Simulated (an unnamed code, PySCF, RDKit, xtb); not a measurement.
# Isomers of C2H6ClMoNO, a sample narrowed down, part 2 of 2

A sample of isomers of C2H6ClMoNO is drawn. Aim: find which of them has the lowest free energy at 298.15 K, then its properties. The sample is small against all isomers, and the most stable one of this formula need not be in it. One structure proposed beforehand is put among the starts (marked given), to see whether the search confirms or beats it.

xtb, the unnamed code and PySCF; isolated molecules.

### 10 c197a at MP2/def2-TZVPP

Contents of input.yaml:

```yaml
crystal:
  periodic: [false, false, false]
  atoms:
    - {symbol: C, position_ang: [-1.305618, -1.806108, -0.094419]}
    - {symbol: C, position_ang: [1.836642, 0.996455, -0.132494]}
    - {symbol: Cl, position_ang: [-0.821566, 2.170728, 2.099042]}
    - {symbol: Mo, position_ang: [-0.237195, 1.029911, 0.195926]}
    - {symbol: "N", position_ang: [-0.631607, -0.633653, 0.325107]}
    - {symbol: O, position_ang: [-0.928904, 1.596771, -1.216419]}
    - {symbol: H, position_ang: [-2.031579, -2.126963, 0.671869]}
    - {symbol: H, position_ang: [-0.578090, -2.624671, -0.228992]}
    - {symbol: H, position_ang: [-1.839004, -1.650355, -1.049510]}
    - {symbol: H, position_ang: [2.181526, 2.034272, -0.276594]}
    - {symbol: H, position_ang: [2.321643, 0.558614, 0.755559]}
    - {symbol: H, position_ang: [2.110754, 0.399900, -1.015077]}
basis:
  gaussian:
    orbitals: def2-TZVPP
total_charge: 0
correlation:
  method: mp2
  frozen_orbitals: {Mo: 0, Cl: 5, H: 0, O: 1, C: 1, "N": 1}
```

On the command line:

```console
$ dft run input.yaml --threads 2 --pin off --max-ram 6090MiB --events-out events.jsonl --progress --plain --runs-dir runs
```

What it wrote:

```text
Warning: RAYON_NUM_THREADS=2 ignored (pool sized by the plan → 2); use --threads N
Functional definition: HF
  name "HF"
  exchange = exact_x
  correlation = 0
1875 factors; integrals over basis functions are off by at most 1.2e-3 eV
mean field evaluation 1: about -20008.6511 eV, gradient 7.4e1 eV
mean field evaluation 2: about -20009.0143 eV, gradient 7.4e1 eV
mean field evaluation 4: about -20019.4351 eV, gradient 9.1e0 eV
mean field evaluation 8: about -20019.7000 eV, gradient 1.5e0 eV
mean field evaluation 16: about -20019.7107 eV, gradient 5.5e-5 eV
mean field -20019.71073799 eV, -735.7107997739 hartree, gradient 1.7e-6 eV, S^2 0.000000; 0 other end points of the search recorded, 0 dependent functions left out; unrestricted orbitals would lower it
9 core orbitals not correlated: weight in the atoms' cores, before any rotation towards them, 1.000 or more for the frozen orbitals, at most 0.000 for the correlated occupied ones
reference -20019.71073799 eV, -735.7107997739 hartree; 23, 23 occupied and 274, 274 virtual orbitals, 1875 factors
second order -44.11142982 eV of doubles, -0.00000000 eV of singles
Total energy: -20063.82216782 eV, -737.3318649202 hartree
```

Run time: 18 s. Hardware: 2 threads of Arm Neoverse V2, shared host; peak memory 0.93 GiB.

### 11 c202 at CCSD(T)/def2-SVP

Contents of input.yaml:

```yaml
crystal:
  periodic: [false, false, false]
  atoms:
    - {symbol: C, position_ang: [-1.374173, -1.824496, -0.124537]}
    - {symbol: C, position_ang: [1.887408, 1.052827, -0.095416]}
    - {symbol: Cl, position_ang: [-0.864225, 2.402674, 1.885266]}
    - {symbol: Mo, position_ang: [-0.158560, 0.872339, 0.332308]}
    - {symbol: N, position_ang: [-0.818743, 1.260377, -1.097414]}
    - {symbol: O, position_ang: [-0.594322, -0.898907, 0.582723]}
    - {symbol: H, position_ang: [-2.244563, -2.116165, 0.484413]}
    - {symbol: H, position_ang: [-0.770128, -2.723417, -0.325974]}
    - {symbol: H, position_ang: [-1.721235, -1.395685, -1.080456]}
    - {symbol: H, position_ang: [2.082578, 2.112267, -0.335810]}
    - {symbol: H, position_ang: [2.482132, 0.750877, 0.782269]}
    - {symbol: H, position_ang: [2.170831, 0.452212, -0.973373]}
basis:
  gaussian:
    orbitals: def2-SVP
correlation:
  method: ccsd_t
  frozen_orbitals: {Mo: 0, Cl: 5, H: 0, O: 1, C: 1, "N": 1}
```

On the command line:

```console
$ dft run input.yaml --threads 2 --pin off --max-ram 6090MiB --events-out events.jsonl --progress --plain --runs-dir runs
```

What it wrote, shortened:

```text
Warning: RAYON_NUM_THREADS=2 ignored (pool sized by the plan → 2); use --threads N
[... 2 set-up lines as earlier in the session ...]
[...]
1360 factors; integrals over basis functions are off by at most 1.3e-3 eV
[...]
mean field -20007.58196015 eV, -735.2650754093 hartree, gradient 2.9e-6 eV, S^2 0.000000; 0 other end points of the search recorded, 0 dependent functions left out; unrestricted orbitals would lower it
9 core orbitals not correlated: weight in the atoms' cores, before any rotation towards them, 1.000 or more for the frozen orbitals, at most 0.000 for the correlated occupied ones
reference -20007.58196015 eV, -735.2650754093 hartree; 23, 23 occupied and 103, 103 virtual orbitals, 1360 factors
second order -33.66438820 eV of doubles, -0.00000000 eV of singles
cycle   1  -30.51645736 eV  change     3.1e0 eV  update   2.9e-1
[...]
cycle  12  -32.75706304 eV  change    1.9e-5 eV  update   4.9e-5
perturbative correction -1.51480961 eV, -0.0556682263 hartree
Total energy: -20041.85383280 eV, -736.5245434990 hartree
```

Run time: 74 s. Hardware: 2 threads of Arm Neoverse V2, shared host; peak memory 1.1 GiB.

For c197a, c202 the log finds that unrestricted Hartree-Fock orbitals lie lower, a sign to watch the closed-shell reference there.

### 12 The ranking

Energies in kcal/mol from c197a; G adds the thermal terms to the CCSD(T)/def2-SVP + MP2/def2-TZVPP - MP2/def2-SVP energy. The columns left of the relaxed level are at the tight-binding geometries.

```csv
label,SMILES,spin,r2SCAN-D4/def2-SVP,PBE0-D4/def2-SVP,HF/def2-SVP,MP2/def2-SVP,CCSD(T)/def2-SVP + MP2/def2-TZVPP - MP2/def2-SVP,G,share at equilibrium,T1
c197a,C[N]=[Mo]([CH3])(=[O])[Cl],singlet,0.0,0.0,0.0,0.0,0.0,0.0,100.0 %,0.022
c202,[CH3][O][Mo]([CH3])([N])[Cl] ‡,singlet,24.6,17.9,4.7,14.3,15.2,14.9,< 0.1 %,0.020
c197at,C[N]=[Mo]([CH3])(=[O])[Cl],triplet,61.0,48.0,10.0,79.6,55.3,53.6,< 0.1 %,0.026
```

‡ marks the bonded skeleton alone, with all bonds drawn single: no Lewis structure was assigned that passes a check against the bond lengths.

Lowest found: c197a, `C[N]=[Mo]([CH3])(=[O])[Cl]`, a singlet. Bond lengths: C2–Mo4 2.100 Å, Cl3–Mo4 2.295 Å, C1–N5 1.416 Å, Mo4–N5 1.715 Å, Mo4–O6 1.672 Å, C1–H7 1.103 Å, C1–H8 1.103 Å, C1–H9 1.105 Å, C2–H10 1.103 Å, C2–H11 1.103 Å, C2–H12 1.100 Å. Some angles: C2–Mo4–Cl3 112.9°, C2–Mo4–N5 102.9°, C2–Mo4–O6 106.4°, Cl3–Mo4–N5 111.2°, Cl3–Mo4–O6 115.3°, N5–Mo4–O6 107.3°, C1–N5–Mo4 152.9°, Mo4–C2–H10 108.3°, Mo4–C2–H11 108.3°, Mo4–C2–H12 112.3°.

```xyz
12

C    -1.3056   -1.8061   -0.0944
C     1.8366    0.9965   -0.1325
Cl   -0.8216    2.1707    2.0990
Mo   -0.2372    1.0299    0.1959
N    -0.6316   -0.6337    0.3251
O    -0.9289    1.5968   -1.2164
H    -2.0316   -2.1270    0.6719
H    -0.5781   -2.6247   -0.2290
H    -1.8390   -1.6504   -1.0495
H     2.1815    2.0343   -0.2766
H     2.3216    0.5586    0.7556
H     2.1108    0.3999   -1.0151
```

### 13 Density, orbitals and dipole (PBE0/def2-SVPD)

Contents of input.yaml:

```yaml
crystal:
  periodic: [false, false, false]
  atoms:
    - symbol: C
      position_ang: [-1.305618, -1.806108, -0.094419]
    - symbol: C
      position_ang: [1.836642, 0.996455, -0.132494]
    - symbol: Cl
      position_ang: [-0.821566, 2.170728, 2.099042]
    - symbol: Mo
      position_ang: [-0.237195, 1.029911, 0.195926]
    - symbol: "N"
      position_ang: [-0.631607, -0.633653, 0.325107]
    - symbol: O
      position_ang: [-0.928904, 1.596771, -1.216419]
    - symbol: H
      position_ang: [-2.031579, -2.126963, 0.671869]
    - symbol: H
      position_ang: [-0.578090, -2.624671, -0.228992]
    - symbol: H
      position_ang: [-1.839004, -1.650355, -1.049510]
    - symbol: H
      position_ang: [2.181526, 2.034272, -0.276594]
    - symbol: H
      position_ang: [2.321643, 0.558614, 0.755559]
    - symbol: H
      position_ang: [2.110754, 0.399900, -1.015077]
basis:
  gaussian: {orbitals: def2-SVPD}
hamiltonian: {xc: pbe0}
output: {forces: true, orbitals: {seedname: orbitals}}
```

On the command line:

```console
$ dft run input.yaml --threads 2 --pin off --max-ram 6090MiB --events-out events.jsonl --progress --plain --runs-dir runs
```

What it wrote, shortened:

```text
Warning: RAYON_NUM_THREADS=2 ignored (pool sized by the plan → 2); use --threads N
[... 2 set-up lines as earlier in the session ...]
[...]
1710 factors; their error is unknown
[...]
mean field -20071.66648210 eV, -737.6201381528 hartree, gradient 4.1e-5 eV, S^2 0.000000; 0 other end points of the search recorded, 0 dependent functions left out
[...]
reference -20071.66652524 eV, -737.6201397385 hartree; 32, 32 occupied and 160, 160 virtual orbitals, 1710 factors
Total energy: -20071.66652524 eV, -737.6201397385 hartree
Atom 0 at    -1.305618    -1.806108    -0.094419 Å, force    -0.051833    -0.078198    -0.039847 eV/Å
Atom 1 at     1.836642     0.996455    -0.132494 Å, force     0.023278    -0.010438    -0.016954 eV/Å
Atom 2 at    -0.821566     2.170728     2.099042 Å, force    -0.025743     0.042372     0.086669 eV/Å
Atom 3 at    -0.237195     1.029911     0.195926 Å, force     0.117594     0.025261     0.042990 eV/Å
Atom 4 at    -0.631607    -0.633653     0.325107 Å, force    -0.024791    -0.125561     0.038834 eV/Å
Atom 5 at    -0.928904     1.596771    -1.216419 Å, force    -0.082733     0.058242    -0.157489 eV/Å
Atom 6 at    -2.031579    -2.126963     0.671869 Å, force     0.036494     0.024654    -0.026857 eV/Å
Atom 7 at    -0.578090    -2.624671    -0.228992 Å, force    -0.024905     0.041723     0.007585 eV/Å
Atom 8 at    -1.839004    -1.650355    -1.049510 Å, force     0.033381     0.009953     0.047630 eV/Å
Atom 9 at     2.181526     2.034272    -0.276594 Å, force     0.002566    -0.024803     0.007394 eV/Å
Atom 10 at     2.321643     0.558614     0.755559 Å, force    -0.001856     0.016705    -0.015297 eV/Å
Atom 11 at     2.110754     0.399900    -1.015077 Å, force    -0.001451     0.020089     0.025342 eV/Å
Dipole moment:     0.214292    -0.592832    -0.063118 e Å
```

It took 11 s on 2 threads of Arm Neoverse V2, shared host; peak memory 0.63 GiB.

### 14 Electronic excitations (TD-CAM-B3LYP/def2-SVPD)

An in-house driver calls PySCF's response routines at TD-CAM-B3LYP/def2-SVPD; it has no typed input.

What it wrote:

```text
coarse grid: 49984 points
cycle   1  E = -737.6446672556  dE = -7.622e+00  |g| = 1.017e+00  |ddm| = 5.272e+00
cycle   2  E = -736.5383492125  dE =  1.106e+00  |g| = 2.585e+00  |ddm| = 2.727e+00
cycle   3  E = -737.8397801475  dE = -1.301e+00  |g| = 4.207e-01  |ddm| = 1.993e+00
cycle   4  E = -737.8749802790  dE = -3.520e-02  |g| = 1.734e-01  |ddm| = 7.708e-01
cycle   5  E = -737.8777285587  dE = -2.748e-03  |g| = 1.466e-01  |ddm| = 2.983e-01
cycle   6  E = -737.8821509189  dE = -4.422e-03  |g| = 1.984e-02  |ddm| = 1.387e-01
cycle   7  E = -737.8822488011  dE = -9.788e-05  |g| = 6.324e-03  |ddm| = 3.069e-02
cycle   8  E = -737.8822624435  dE = -1.364e-05  |g| = 2.388e-03  |ddm| = 1.155e-02
cycle   9  E = -737.8822644814  dE = -2.038e-06  |g| = 7.269e-04  |ddm| = 4.659e-03
final grid: 103000 points
cycle  10  E = -737.8823713515  dE = -1.742e-07  |g| = 1.094e-03  |ddm| = 3.285e-03
cycle  11  E = -737.8823704616  dE =  8.899e-07  |g| = 2.498e-03  |ddm| = 2.937e-03
cycle  12  E = -737.8823716344  dE = -1.173e-06  |g| = 3.838e-04  |ddm| = 2.093e-03
cycle  13  E = -737.8823716710  dE = -3.660e-08  |g| = 8.594e-05  |ddm| = 4.775e-04
cycle  14  E = -737.8823716780  dE = -6.935e-09  |g| = 1.125e-04  |ddm| = 3.545e-04
cycle  15  E = -737.8823716821  dE = -4.166e-09  |g| = 2.323e-05  |ddm| = 1.989e-04
cycle  16  E = -737.8823716823  dE = -2.026e-10  |g| = 6.328e-06  |ddm| = 4.259e-05
converged SCF energy = -737.8823716823

Static polarisability (au): isotropic 93.680, principal 79.163 91.014 110.864

Singlet excitations
state   eV       nm        f      main configurations
  1   3.7905    327.1   0.00641   H->L 0.86
  2   4.2809    289.6   0.00532   H->L+1 0.64, H-1->L+1 0.13, H-1->L 0.10
  3   4.3141    287.4   0.00237   H-1->L 0.79, H->L+1 0.15
  4   4.8443    255.9   0.00920   H-2->L 0.87
  5   5.1142    242.4   0.00261   H->L+2 0.51, H-1->L+1 0.32
  6   5.3739    230.7   0.01553   H-3->L 0.82
  7   5.5996    221.4   0.02184   H-1->L+1 0.32, H-1->L+2 0.29, H->L+2 0.15
  8   5.7406    216.0   0.00024   H-2->L+1 0.50, H-1->L+2 0.29

Triplet excitations (Tamm-Dancoff, eV): 3.2760 3.6829 3.8398
```

The roots found:

```csv
excited state,energy (eV),strength
1,3.791,0.0064
2,4.281,0.0053
3,4.314,0.0024
4,4.844,0.0092
5,5.114,0.0026
6,5.374,0.0155
7,5.600,0.0218
8,5.741,0.0002
```

### 15 The cation at the same geometry (PBE0/def2-SVPD)

input.yaml: that of step 13 with these lines changed.

```diff
@@ -11,3 +11,3 @@
       position_ang: [-0.237195, 1.029911, 0.195926]
-    - symbol: "N"
+    - symbol: N
       position_ang: [-0.631607, -0.633653, 0.325107]
@@ -28,4 +28,9 @@
 basis:
-  gaussian: {orbitals: def2-SVPD}
-hamiltonian: {xc: pbe0}
-output: {forces: true, orbitals: {seedname: orbitals}}
+  gaussian:
+    orbitals: def2-SVPD
+total_charge: 1
+magnetization:
+  spin_polarized: true
+  initial_magnetization: 1
+hamiltonian:
+  xc: {name: PBE0}
```

On the command line:

```console
$ dft run input.yaml --threads 2 --pin off --max-ram 6090MiB --events-out events.jsonl --progress --plain --runs-dir runs
```

What it wrote:

```text
Warning: RAYON_NUM_THREADS=2 ignored (pool sized by the plan → 2); use --threads N
[... 2 set-up lines as earlier in the session ...]
  parameter a = 0.25
  parameter kappa = 0.804
  parameter beta = 0.06672455060314922
  exchange = (1 - a)*pbe_x(kappa = kappa, mu = beta*pi^2/3) + a*exact_x
  correlation = pbe_c(beta = beta)
1710 factors; their error is unknown
mean field evaluation 1: about -20034.1169 eV, gradient 7.9e1 eV
mean field evaluation 2: about -19793.5904 eV, gradient 2.2e2 eV
mean field evaluation 4: about -20053.2063 eV, gradient 3.9e1 eV
mean field evaluation 8: about -20061.7905 eV, gradient 4.8e0 eV
mean field evaluation 16: about -20062.0513 eV, gradient 1.9e-1 eV
mean field evaluation 32: about -20062.0527 eV, gradient 7.9e-5 eV
mean field -20062.05274630 eV, -737.2668398787 hartree, gradient 1.3e-5 eV, S^2 0.775306; 2 other end points of the search recorded, 0 dependent functions left out
reference -20062.05279174 eV, -737.2668415488 hartree; 32, 31 occupied and 160, 161 virtual orbitals, 1710 factors
Total energy: -20062.05279174 eV, -737.2668415488 hartree
```

Wall time 27 s (2 threads of Arm Neoverse V2, shared host); peak memory 0.81 GiB.

Difference from the parent: 9.61 eV.

### 16 The anion at the same geometry (PBE0/def2-SVPD)

Contents of input.yaml:

```yaml
crystal:
  periodic: [false, false, false]
  atoms:
    - {symbol: C, position_ang: [-1.305618, -1.806108, -0.094419]}
    - {symbol: C, position_ang: [1.836642, 0.996455, -0.132494]}
    - {symbol: Cl, position_ang: [-0.821566, 2.170728, 2.099042]}
    - {symbol: Mo, position_ang: [-0.237195, 1.029911, 0.195926]}
    - {symbol: N, position_ang: [-0.631607, -0.633653, 0.325107]}
    - {symbol: O, position_ang: [-0.928904, 1.596771, -1.216419]}
    - {symbol: H, position_ang: [-2.031579, -2.126963, 0.671869]}
    - {symbol: H, position_ang: [-0.578090, -2.624671, -0.228992]}
    - {symbol: H, position_ang: [-1.839004, -1.650355, -1.049510]}
    - {symbol: H, position_ang: [2.181526, 2.034272, -0.276594]}
    - {symbol: H, position_ang: [2.321643, 0.558614, 0.755559]}
    - {symbol: H, position_ang: [2.110754, 0.399900, -1.015077]}
basis:
  gaussian:
    orbitals: def2-SVPD
magnetization:
  spin_polarized: true
  initial_magnetization: 1
total_charge: -1
hamiltonian:
  xc: pbe0
scf:
  lower_state_search: "off"
```

On the command line:

```console
$ dft run input.yaml --threads 2 --pin off --max-ram 6090MiB --events-out events.jsonl --progress --plain --runs-dir runs
```

What it wrote, shortened:

```text
Warning: RAYON_NUM_THREADS=2 ignored (pool sized by the plan → 2); use --threads N
[... 2 set-up lines as earlier in the session ...]
[...]
1710 factors; their error is unknown
[...]
mean field -20072.60434597 eV, -737.6546040144 hartree, gradient 8.1e-6 eV, S^2 0.754494; 0 other end points of the search recorded, 0 dependent functions left out
reference -20072.60439054 eV, -737.6546056526 hartree; 33, 32 occupied and 159, 160 virtual orbitals, 1710 factors
Total energy: -20072.60439054 eV, -737.6546056526 hartree
Checks for a lower state left out: stability, starts, cluster_reference, orbital_swaps, neighbouring_geometries, increment
```

Wall time 13 s (2 threads of Arm Neoverse V2, shared host); peak memory 0.71 GiB.

Parent less the species with the added electron: 0.94 eV.

### 17 The triplet at the same geometry (PBE0/def2-SVPD)

input.yaml: that of step 16 with these lines changed.

```diff
@@ -7,3 +7,3 @@
     - {symbol: Mo, position_ang: [-0.237195, 1.029911, 0.195926]}
-    - {symbol: N, position_ang: [-0.631607, -0.633653, 0.325107]}
+    - {symbol: "N", position_ang: [-0.631607, -0.633653, 0.325107]}
     - {symbol: O, position_ang: [-0.928904, 1.596771, -1.216419]}
@@ -16,11 +16,4 @@
 basis:
-  gaussian:
-    orbitals: def2-SVPD
-magnetization:
-  spin_polarized: true
-  initial_magnetization: 1
-total_charge: -1
-hamiltonian:
-  xc: pbe0
-scf:
-  lower_state_search: "off"
+  gaussian: {orbitals: def2-SVPD}
+magnetization: {spin_polarized: true, initial_magnetization: 2}
+hamiltonian: {xc: {name: PBE0}}
```

On the command line:

```console
$ dft run input.yaml --threads 2 --pin off --max-ram 6090MiB --events-out events.jsonl --progress --plain --runs-dir runs
```

What it wrote, shortened:

```text
Warning: RAYON_NUM_THREADS=2 ignored (pool sized by the plan → 2); use --threads N
[... 7 set-up lines as earlier in the session ...]
1710 factors; their error is unknown
mean field evaluation 1: about -20050.4423 eV, gradient 6.3e1 eV
mean field evaluation 2: about -19896.7759 eV, gradient 1.8e2 eV
mean field evaluation 4: about -20064.5846 eV, gradient 2.7e1 eV
mean field evaluation 8: about -20068.4752 eV, gradient 2.6e0 eV
mean field evaluation 16: about -20068.6557 eV, gradient 1.8e-1 eV
mean field evaluation 32: about -20068.6568 eV, gradient 2.0e-4 eV
mean field -20068.65679081 eV, -737.5095340382 hartree, gradient 8.3e-6 eV, S^2 2.011279; 6 other end points of the search recorded, 0 dependent functions left out
reference -20068.65683396 eV, -737.5095356237 hartree; 33, 31 occupied and 159, 161 virtual orbitals, 1710 factors
Total energy: -20068.65683396 eV, -737.5095356237 hartree
```

Run time: 40 s. Hardware: 2 threads of Arm Neoverse V2, shared host; peak memory 0.85 GiB.

It lies 3.01 eV above the singlet.

### 18 Results

The summary covers parts 1 to 2.

```
                                           quantity                                                                                                                value
                             lowest structure found                                                                                  C[N]=[Mo]([CH3])(=[O])[Cl], singlet
                                      next finalist                                                   [CH3][O][Mo]([CH3])([N])[Cl] ‡, singlet, 14.9 kcal/mol higher in G
          share at equilibrium, among the finalists                                                                                                              100.0 %
                                             funnel  10 starts, 6 minima at GFN2-xTB from these starts (9 with those found later), 8 screening runs, 3 relaxed, 3 ranked
                     dipole moment (PBE0/def2-SVPD)                                                                                                               3.04 D
                       HOMO energy (PBE0/def2-SVPD)                                                                                                             -7.93 eV
                       LUMO energy (PBE0/def2-SVPD)                                                                                                             -2.57 eV
                     HOMO–LUMO gap (PBE0/def2-SVPD)                                                                                                              5.35 eV
         lowest excitation (TD-CAM-B3LYP/def2-SVPD)                                                                                                  3.79 eV (f = 0.006)
       strongest of the states computed, same level                                                                                                  5.60 eV (f = 0.022)
lowest triplet excitation, same level, Tamm-Dancoff                                                                                                              3.28 eV
                         vertical ionisation energy                                                                                                              9.61 eV
                         vertical electron affinity                                                                                                              0.94 eV
                      vertical triplet less singlet                                                                                                             +3.01 eV
```

In words: The lowest structure found is `C[N]=[Mo]([CH3])(=[O])[Cl]`. The margin of 14.9 kcal/mol over the next finalist is beyond the usual error of the last level; it says nothing of structures that weren't ranked. r2SCAN-D4/def2-SVP, PBE0-D4/def2-SVP, HF/def2-SVP and MP2/def2-SVP already put its bonding pattern lowest among the structures in one piece. Spin-orbit coupling, which matters for elements this heavy, is left out. The structure proposed beforehand is the winner. The search is not exhaustive (a finite list of starts, one conformer a finalist), so a lower isomer can't be ruled out. Only 1 drawn pattern was tried, so whole families of isomers are missing, and the result ranks this sample alone. The lowest isomer need not be the one that is made and kept in a bottle, which depends on barriers.

‡ marks the bonded skeleton alone, with all bonds drawn single: no Lewis structure was assigned that passes a check against the bond lengths.
